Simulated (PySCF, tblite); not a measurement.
# C₃H₁₀AlAs: geometry, infrared bands and NMR shifts

Aim: predict the infrared bands and NMR shifts of C₃H₁₀AlAs (`C[CH2][Al]([CH3])[AsH2]`).

The runs use tblite 0.8.0 and PySCF 2.14.0, with density-fitted response routines of our own; the level of theory stands in each step. All values are computed, except where a source is named. Atoms count from 0, in the outputs and in this text.

### 1 The starting structure

15 atoms, charge 0, multiplicity 1; geometry from: force field or distance geometry start.

Bonds of the start (Å): C0–C1 1.51, C1–Al2 2.02, Al2–C3 2.02, Al2–As4 2.42, C0–H5 1.12, C0–H6 1.13, C0–H7 1.09, C1–H8 1.11, C1–H9 1.10, C3–H10 1.10, C3–H11 1.10, C3–H12 1.12, As4–H13 1.56, As4–H14 1.54.

### 2 Relaxing the molecule with GFN2-xTB

Job settings and geometry (Å):

```
{"job": {"kind": "relax", "xc": "GFN2-xTB", "basis": "xTB"}, "charge": 0, "multiplicity": 1}
C     -2.190700    -0.679900     0.324500
C     -1.311500     0.197900    -0.525100
Al     0.608400     0.155900     0.088700
C      1.600800     1.895300    -0.136400
As     1.969800    -1.845600     0.119400
H     -2.424400    -0.226300     1.316900
H     -3.173800    -0.728600    -0.226600
H     -1.805100    -1.692600     0.457800
H     -1.642000     1.252600    -0.426100
H     -1.379300    -0.065300    -1.587200
H      2.683400     1.716900    -0.188400
H      1.237300     2.311700    -1.083100
H      1.288900     2.543300     0.717300
H      3.329200    -1.694600    -0.628000
H      1.204600    -3.132800    -0.257100
```

On the command line:

```console
> OMP_NUM_THREADS=1 python probes_run.py task.json out
```

The driver reads the jobs from task.json and runs them one after another.

**Question.** This job is followed by: GFN2-xTB harmonic vibrations, gas phase; GIAO PBE0/pcSseg-1 NMR shielding, non-relativistic, gas phase. Predict these results of the whole session: strongest single infrared mode (GFN2-xTB); zero-point energy (GFN2-xTB); ¹³C shifts against TMS (PBE0/pcSseg-1); ¹H shifts against TMS (PBE0/pcSseg-1, means over atoms taken as alike); ²⁷Al shifts against AlH4- (PBE0/pcSseg-1); ⁷⁵As shifts against AsH3 (PBE0/pcSseg-1); surface potential, least and greatest.

As calculated:

| quantity | value |
| --- | --- |
| strongest single infrared mode (GFN2-xTB) | 1792 cm⁻¹, 663 km/mol |
| zero-point energy (GFN2-xTB) | 68.9 kcal/mol |
| ¹³C shifts against TMS (PBE0/pcSseg-1) | 14.9, 13.0, 1.5 ppm |
| ¹H shifts against TMS (PBE0/pcSseg-1, means over atoms taken as alike) | 1.36, 1.07, 0.65, 0.32 ppm |
| ²⁷Al shifts against AlH4- (PBE0/pcSseg-1) | 274.0 ppm |
| ⁷⁵As shifts against AsH3 (PBE0/pcSseg-1) | -51 ppm |
| surface potential, least and greatest | -0.61 V and 2.47 V |

What this shows: The optimisation took 187 steps and gained 1.363 eV; among the close pairs (by a distance rule), As4–H13 changed most, from 1.559 to 1.512 Å. The lowest mode is imaginary (33i cm⁻¹), so the xTB geometry is not a minimum. The strongest single mode, at 1792 cm⁻¹, moves mainly H14. Unscaled tight-binding wavenumbers are off by several per cent, some by more. Its intensities can rank the bands wrongly. At PBE0/pcSseg-1: The largest span, 307 ppm, is at As4, where the paramagnetic term is -841 ppm. By nearest atom (PBE0/pcSseg-1), the HOMO sits on As4 43 %; Al2 18 % and the LUMO on Al2 55 %; H14 9 %. Spin-orbit coupling is left out, which matters for shieldings and couplings at and beside the heavy atoms.

Wall-clock times with 15 atoms in the input: PBE0/pcSseg-1 NMR shielding in PySCF, 49 s, on one thread of Arm Neoverse N1. The times give a sense of scale. The hosts were shared, so the times are rough.
